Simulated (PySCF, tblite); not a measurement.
# CH9FGe3S: geometry, infrared bands and NMR shifts

Wanted: the infrared bands and NMR shifts of CH9FGe3S (`C[S][Ge]([F])([GeH3])[GeH3]`), by calculation.

Programs: tblite 0.8.0 and PySCF 2.14.0, with density-fitted response routines of our own. Each step states its level of theory. These are calculated values for one molecule in the gas phase, unless marked as measured. Atoms count from 0, in the outputs and in this text.

## 1. The molecule as given

15 atoms, charge 0, multiplicity 1; geometry from: force field or distance geometry start.

Bonds of the start (Å): C0–S1 1.81, S1–Ge2 2.20, Ge2–F3 1.77, Ge2–Ge4 2.41, Ge2–Ge5 2.40, C0–H6 1.11, C0–H7 1.11, C0–H8 1.11, Ge4–H9 1.56, Ge4–H10 1.56, Ge4–H11 1.56, Ge5–H12 1.55, Ge5–H13 1.54, Ge5–H14 1.56.

## 2. Relaxing the molecule with GFN2-xTB

Job settings and geometry (Å):

```
{"job": {"kind": "relax", "xc": "GFN2-xTB", "basis": "xTB"}, "charge": 0, "multiplicity": 1}
C      2.970000    -0.422000     0.017600
S      1.367500    -0.400000     0.860000
Ge    -0.203100     0.074200    -0.612700
F      0.454600     0.269900    -2.248800
Ge    -1.850900    -1.680300    -0.519500
Ge    -1.329200     2.058400     0.125800
H      2.945500    -1.076900    -0.881200
H      3.155000     0.606500    -0.361400
H      3.801700    -0.793200     0.654400
H     -3.176900    -1.201600    -1.189900
H     -1.313400    -2.947700    -1.260200
H     -2.099900    -1.969200     0.989000
H     -2.795600     1.808800     0.544800
H     -1.324200     3.065900    -1.038000
H     -0.605500     2.615300     1.392400
```

On the command line:

```bash
$ OMP_NUM_THREADS=1 python probes_run.py task.json out
```

This one command runs all jobs of the session in turn.

Standard output:

```text
step      E/eV     max force
  0    -559.33559    1.553
  1    -559.45477    0.857
  2    -559.58187    0.684
  3    -559.61381    0.483
  4    -559.64618    0.361
  5    -559.66227    0.335
  6    -559.69466    0.475
  7    -559.71638    0.453
  8    -559.73259    0.304
  9    -559.74295    0.268
 10    -559.75392    0.309
 11    -559.76795    0.365
 12    -559.78108    0.308
 13    -559.78892    0.181
 14    -559.79275    0.140
 15    -559.79507    0.136
 16    -559.79722    0.118
 17    -559.79924    0.135
 18    -559.80091    0.103
 19    -559.80233    0.127
 20    -559.80401    0.135
 21    -559.80662    0.204
 22    -559.81036    0.226
 23    -559.81418    0.203
 24    -559.81692    0.160
 25    -559.81876    0.100
 26    -559.82044    0.141
 27    -559.82266    0.150
 28    -559.82535    0.176
 29    -559.82807    0.169
 30    -559.83049    0.133
 31    -559.83264    0.139
 32    -559.83457    0.122
 33    -559.83647    0.137
 34    -559.83831    0.130
 35    -559.83989    0.117
 36    -559.84133    0.120
 37    -559.84281    0.133
 38    -559.84432    0.137
 39    -559.84581    0.120
 40    -559.84701    0.089
 41    -559.84774    0.061
 42    -559.84819    0.052
 43    -559.84852    0.041
 44    -559.84881    0.045
 45    -559.84908    0.039
 46    -559.84931    0.045
 47    -559.84954    0.043
 48    -559.84983    0.050
 49    -559.85019    0.057
 50    -559.85053    0.059
 51    -559.85074    0.040
 52    -559.85084    0.022
 53    -559.85092    0.027
 54    -559.85104    0.032
 55    -559.85125    0.049
 56    -559.85156    0.059
 57    -559.85188    0.045
 58    -559.85212    0.034
 59    -559.85230    0.033
 60    -559.85245    0.037
 61    -559.85264    0.046
 62    -559.85286    0.049
 63    -559.85308    0.046
 64    -559.85326    0.037
 65    -559.85339    0.027
 66    -559.85348    0.025
 67    -559.85357    0.031
 68    -559.85369    0.041
 69    -559.85384    0.041
 70    -559.85400    0.037
 71    -559.85417    0.041
 72    -559.85441    0.039
 73    -559.85477    0.067
 74    -559.85529    0.082
 75    -559.85582    0.061
 76    -559.85619    0.050
 77    -559.85647    0.046
 78    -559.85678    0.060
 79    -559.85714    0.068
 80    -559.85739    0.043
 81    -559.85750    0.021
 82    -559.85753    0.016
 83    -559.85755    0.016
 84    -559.85759    0.016
 85    -559.85765    0.021
 86    -559.85772    0.029
 87    -559.85779    0.027
 88    -559.85785    0.019
 89    -559.85791    0.024
 90    -559.85800    0.038
 91    -559.85817    0.056
 92    -559.85850    0.073
 93    -559.85902    0.077
 94    -559.85971    0.096
 95    -559.86070    0.101
 96    -559.86184    0.116
 97    -559.86297    0.135
 98    -559.85905    0.395
 99    -559.86439    0.079
100    -559.86514    0.070
101    -559.86549    0.225
102    -559.86692    0.050
103    -559.86752    0.065
104    -559.86101    0.473
105    -559.86876    0.043
106    -559.86958    0.045
107    -559.86362    0.511
108    -559.87109    0.038
109    -559.87217    0.038
110    -559.86537    0.553
111    -559.87376    0.040
112    -559.87493    0.050
113    -559.86826    0.575
114    -559.87689    0.058
115    -559.87823    0.074
116    -559.87317    0.565
117    -559.88101    0.084
118    -559.88270    0.101
119    -559.88043    0.518
120    -559.88715    0.107
121    -559.88939    0.108
122    -559.89110    0.408
123    -559.89645    0.069
124    -559.89881    0.065
125    -559.90151    0.149
126    -559.90310    0.068
127    -559.90376    0.067
128    -559.90518    0.058
129    -559.90642    0.067
130    -559.90821    0.129
131    -559.90940    0.086
132    -559.91015    0.077
133    -559.91082    0.052
134    -559.91142    0.039
135    -559.91185    0.051
136    -559.91222    0.068
137    -559.91269    0.077
138    -559.91331    0.066
139    -559.91391    0.064
140    -559.91437    0.058
141    -559.91471    0.043
142    -559.91497    0.028
143    -559.91521    0.038
144    -559.91555    0.040
145    -559.91603    0.057
146    -559.91667    0.064
147    -559.91733    0.056
148    -559.91787    0.047
149    -559.91825    0.040
150    -559.91854    0.042
151    -559.91873    0.033
152    -559.91886    0.041
153    -559.91897    0.033
154    -559.91908    0.023
155    -559.91916    0.020
156    -559.91920    0.018
157    -559.91926    0.015
158    -559.91931    0.021
159    -559.91938    0.021
160    -559.91944    0.024
161    -559.91948    0.021
162    -559.91952    0.017
163    -559.91956    0.012
164    -559.91959    0.016
165    -559.91963    0.019
166    -559.91968    0.018
167    -559.91973    0.019
168    -559.91979    0.015
169    -559.91983    0.013
170    -559.91986    0.013
171    -559.91988    0.010
172    -559.91991    0.012
173    -559.91993    0.012
174    -559.91997    0.013
175    -559.92002    0.016
176    -559.92011    0.022
177    -559.92024    0.030
178    -559.92040    0.036
179    -559.92054    0.033
180    -559.92064    0.021
181    -559.92071    0.021
182    -559.92079    0.025
183    -559.92090    0.041
184    -559.92105    0.050
185    -559.92124    0.046
186    -559.92143    0.033
187    -559.92162    0.033
188    -559.92176    0.046
189    -559.92193    0.049
190    -559.92210    0.034
191    -559.92244    0.036
192    -559.92256    0.033
193    -559.92277    0.036
194    -559.92296    0.031
195    -559.92318    0.038
196    -559.92353    0.060
197    -559.92382    0.060
198    -559.92410    0.046
199    -559.92430    0.028
200    -559.92444    0.032
201    -559.92452    0.028
202    -559.92463    0.028
203    -559.92478    0.027
204    -559.92490    0.023
205    -559.92500    0.022
206    -559.92506    0.023
207    -559.92510    0.010
208    -559.92512    0.008
```

Along the way: (not every step is listed)

```
step  energy from step 0 (eV)  largest force (eV/Å)
   0                   0.0000                1.5527
   1                  -0.1192                0.8567
   2                  -0.2463                0.6844
   3                  -0.2782                0.4835
   4                  -0.3106                0.3614
   5                  -0.3267                0.3352
   6                  -0.3591                0.4748
   7                  -0.3808                0.4534
   8                  -0.3970                0.3044
  27                  -0.4871                0.1503
  46                  -0.5137                0.0450
  65                  -0.5178                0.0272
  84                  -0.5220                0.0164
 103                  -0.5319                0.0649
 122                  -0.5555                0.4077
 141                  -0.5791                0.0434
 160                  -0.5838                0.0239
 179                  -0.5849                0.0331
 198                  -0.5885                0.0460
 203                  -0.5892                0.0269
 204                  -0.5893                0.0228
 205                  -0.5894                0.0218
 206                  -0.5895                0.0233
 207                  -0.5895                0.0105
 208                  -0.5895                0.0083
```

Distances of close pairs at the start and the end, largest changes first:

```csv
bond,before (Å),after (Å),change (Å)
Ge2–F3,1.774,1.839,+0.065
Ge4–H10,1.563,1.498,-0.065
Ge2–Ge5,2.398,2.463,+0.065
Ge4–H9,1.561,1.506,-0.055
Ge5–H14,1.561,1.507,-0.054
Ge4–H11,1.556,1.503,-0.053
Ge5–H12,1.545,1.503,-0.042
S1–Ge2,2.205,2.245,+0.040
```

The next job starts from the end point, and lists it.

## 3. Harmonic vibrations with GFN2-xTB

Job settings and geometry (Å):

```
{"job": {"kind": "ir", "xc": "GFN2-xTB", "basis": "xTB"}, "charge": 0, "multiplicity": 1}
C      2.660586     0.218631     0.075333
S      1.559797    -1.169732     0.507366
Ge    -0.314174    -0.402157    -0.460905
F      0.164109    -0.294613    -2.233726
Ge    -2.102767    -2.070983    -0.459006
Ge    -0.681449     1.987901     0.006989
H      2.652262     0.369133    -1.000559
H      2.341833     1.121301     0.594383
H      3.654978    -0.065064     0.403674
H     -3.396667    -1.488225    -0.961925
H     -1.805023    -3.258552    -1.322533
H     -2.390501    -2.584995     0.923557
H     -2.142252     2.342630    -0.004490
H     -0.013998     2.913023    -0.970334
H     -0.191150     2.389692     1.374608
```

Standard output:

```text
mode    cm-1     km/mol
  1     -11.4      0.08
  2      32.5      2.81
  3      48.0      0.42
  4      60.8      1.71
  5      75.2      4.32
  6      79.5      0.10
  7     112.2      7.26
  8     122.9     12.21
  9     141.7     15.54
 10     158.9      3.07
 11     201.9      8.73
 12     267.5     44.26
 13     352.3     41.30
 14     360.3     34.46
 15     364.5      7.74
 16     379.3     16.41
 17     386.2      2.16
 18     400.8    134.06
 19     709.6    685.62
 20     714.7    839.73
 21     761.8    351.64
 22     831.9     46.93
 23     841.1     91.12
 24     842.6    208.12
 25     851.4    148.53
 26     946.7      1.02
 27     950.3      4.49
 28    1316.8      0.87
 29    1436.4      8.40
 30    1450.8      9.37
 31    1881.8    142.98
 32    1899.3    153.13
 33    1988.3    199.34
 34    2001.8    764.86
 35    2009.1    386.12
 36    2032.0    496.43
 37    2981.9     11.44
 38    3021.5      2.28
 39    3054.8      2.21
```

Which atoms move in the most intense modes:

| cm⁻¹ | km/mol | atoms |
| --- | --- | --- |
| 710 | 685.6 | C0 32 %, S1 16 % |
| 715 | 839.7 | C0 28 %, S1 16 %, H9 10 % |
| 762 | 351.6 | H13 20 %, H14 18 %, H10 16 %, H11 15 % |
| 843 | 208.1 | H13 33 %, H14 19 %, H10 18 %, H12 13 % |
| 1988 | 199.3 | H14 44 %, H12 33 % |
| 2002 | 764.9 | H9 37 %, H11 37 %, H13 13 % |
| 2009 | 386.1 | H13 49 %, H12 38 % |
| 2032 | 496.4 | H10 75 %, H11 17 % |

## 4. Nuclear shieldings: PBE0/pcSseg-1

Same as in step 3 but for these lines:

```diff
@@ -1,2 +1,2 @@
-{"job": {"kind": "ir", "xc": "GFN2-xTB", "basis": "xTB"}, "charge": 0, "multiplicity": 1}
+{"job": {"kind": "nmr", "xc": "PBE0", "basis": "pcSseg-1"}, "charge": 0, "multiplicity": 1}
 C      2.660586     0.218631     0.075333
```

With the program's defaults for keys left out, this is: GIAO PBE0/pcSseg-1 NMR shielding, non-relativistic, gas phase.

Standard output:

```text
coarse grid: 61296 points
cycle   1  E = -6770.6704688854  dE = -1.806e+00  |g| = 1.582e+00  |ddm| = 3.730e+00
cycle   2  E = -6770.2971039463  dE =  3.734e-01  |g| = 2.104e+00  |ddm| = 2.105e+00
cycle   3  E = -6770.8310162088  dE = -5.339e-01  |g| = 4.853e-01  |ddm| = 1.643e+00
cycle   4  E = -6770.8671350224  dE = -3.612e-02  |g| = 1.012e-01  |ddm| = 3.381e-01
cycle   5  E = -6770.8681167745  dE = -9.818e-04  |g| = 2.359e-02  |ddm| = 9.100e-02
cycle   6  E = -6770.8682627367  dE = -1.460e-04  |g| = 8.119e-03  |ddm| = 4.128e-02
cycle   7  E = -6770.8682803220  dE = -1.759e-05  |g| = 2.134e-03  |ddm| = 1.065e-02
cycle   8  E = -6770.8682808278  dE = -5.057e-07  |g| = 4.453e-04  |ddm| = 1.608e-03
final grid: 122024 points
cycle   9  E = -6770.8682024911  dE = -4.795e-08  |g| = 6.428e-04  |ddm| = 1.855e-03
cycle  10  E = -6770.8682024001  dE =  9.103e-08  |g| = 1.003e-03  |ddm| = 1.051e-03
cycle  11  E = -6770.8682025477  dE = -1.476e-07  |g| = 1.109e-04  |ddm| = 6.699e-04
cycle  12  E = -6770.8682025491  dE = -1.413e-09  |g| = 7.296e-06  |ddm| = 7.686e-05
cycle  13  E = -6770.8682025491  dE = -4.547e-12  |g| = 3.176e-06  |ddm| = 1.287e-05
converged SCF energy = -6770.8682025491

GIAO shielding tensors (ppm)
atom      isotropic    diamagn.    paramagn.     s11        s22        s33       span
  0 C      170.572     252.056     -81.484    155.105    167.613    188.998     33.893
  1 S      538.366    1058.668    -520.302    354.430    559.356    701.312    346.882
  2 Ge    1120.305    2756.471   -1636.166   1010.304   1072.474   1278.137    267.833
  3 F      353.233     477.988    -124.755    279.063    360.263    420.374    141.311
  4 Ge    1640.843    2754.225   -1113.382   1588.802   1624.975   1708.751    119.949
  5 Ge    1645.976    2756.464   -1110.488   1572.747   1646.422   1718.758    146.011
  6 H       28.953      30.646      -1.692     22.898     28.161     35.801     12.903
  7 H       29.449      31.461      -2.012     23.417     29.297     35.633     12.216
  8 H       29.413      28.684       0.729     23.320     26.053     38.865     15.545
  9 H       27.922      28.043      -0.121     20.684     23.216     39.867     19.182
 10 H       27.847      27.901      -0.054     20.697     22.678     40.167     19.470
 11 H       28.110      28.222      -0.112     21.082     23.095     40.155     19.073
 12 H       28.036      29.068      -1.032     20.849     23.283     39.975     19.127
 13 H       27.752      29.196      -1.444     20.927     22.649     39.681     18.754
 14 H       27.953      29.341      -1.388     20.857     23.340     39.662     18.805
```

It took 97 s on 1 thread of Intel Xeon at 2.70GHz, shared host; peak memory 1 GiB.

Shifts follow as δ = σ(reference) − σ, with reference shieldings (ppm) from runs at the same level and on the same kind of geometry: 1H TMS 31.72, 13C TMS 186.9, 19F CFCl3 170.9, 33S CS2 504, 73Ge GeMe4 1331. The references are single molecules in the gas phase, so shifts against H2O, NH3, PH3, H3PO4 or CFCl3 are not on the usual liquid scales and can be off by tens of ppm. Atoms listed in one row are averaged.

```
                      atoms                              environment  σ (ppm)  δ (ppm)
                         C0                methyl carbon bonded to S    170.6     16.4
H9, H10, H11, H12, H13, H14     hydrogen on a germanium bonded to Ge    27.94     3.78
                 H6, H7, H8  hydrogen on a methyl carbon bonded to S    29.27     2.45
                         S1                   sulfur bonded to C, Ge      538      -35
                        Ge2           germanium bonded to F, 2 Ge, S     1120      211
                   Ge4, Ge5              germanium bonded to Ge, 3 H     1643     -312
                         F3                    fluorine bonded to Ge    353.2   -182.3
```

The run also stored atomic charges by several schemes (e):

```csv
atoms,Mulliken,IAO,Hirshfeld,ESP fit
C0,-0.40,-0.49,-0.12,-0.40
S1,-0.22,-0.13,-0.10,-0.20
Ge2,0.49,0.62,0.28,0.24
F3,-0.51,-0.55,-0.29,-0.31
"Ge4, Ge5",0.00,0.21,0.22,0.20
```

Mayer bond orders: C0–S1 0.98, S1–Ge2 1.04, Ge2–F3 0.74, Ge2–Ge4 0.88, Ge2–Ge5 0.85.

## 5. Summary of results

```
                                                                  quantity                 value
                                 strongest single infrared mode (GFN2-xTB)  715 cm⁻¹, 840 km/mol
                                              zero-point energy (GFN2-xTB)         51.6 kcal/mol
                                    13C shifts against TMS (PBE0/pcSseg-1)              16.4 ppm
    1H shifts against TMS (PBE0/pcSseg-1, means over atoms taken as alike)        3.78, 2.45 ppm
                                    33S shifts against CS2 (PBE0/pcSseg-1)               -35 ppm
73Ge shifts against GeMe4 (PBE0/pcSseg-1, means over atoms taken as alike)         211, -312 ppm
                                  19F shifts against CFCl3 (PBE0/pcSseg-1)            -182.3 ppm
```

**Reading.** The optimisation took 208 steps and gained 0.590 eV; among the close pairs (by a distance rule), Ge2–F3 changed most, from 1.774 to 1.839 Å. The lowest mode is slightly imaginary (11i cm⁻¹), a soft motion within the noise of the Hessian, so the minimum is not strictly shown. The strongest single mode, at 715 cm⁻¹, is spread over many atoms; the largest shares are those of C0, S1. GFN2-xTB is a fitted tight-binding method: band positions and strengths are rough. Its intensities can rank the bands wrongly. At PBE0/pcSseg-1: The largest span, 347 ppm, is at S1, where the paramagnetic term is -520 ppm. Spin-orbit coupling is left out, which matters for shieldings and couplings at and beside the heavy atoms.
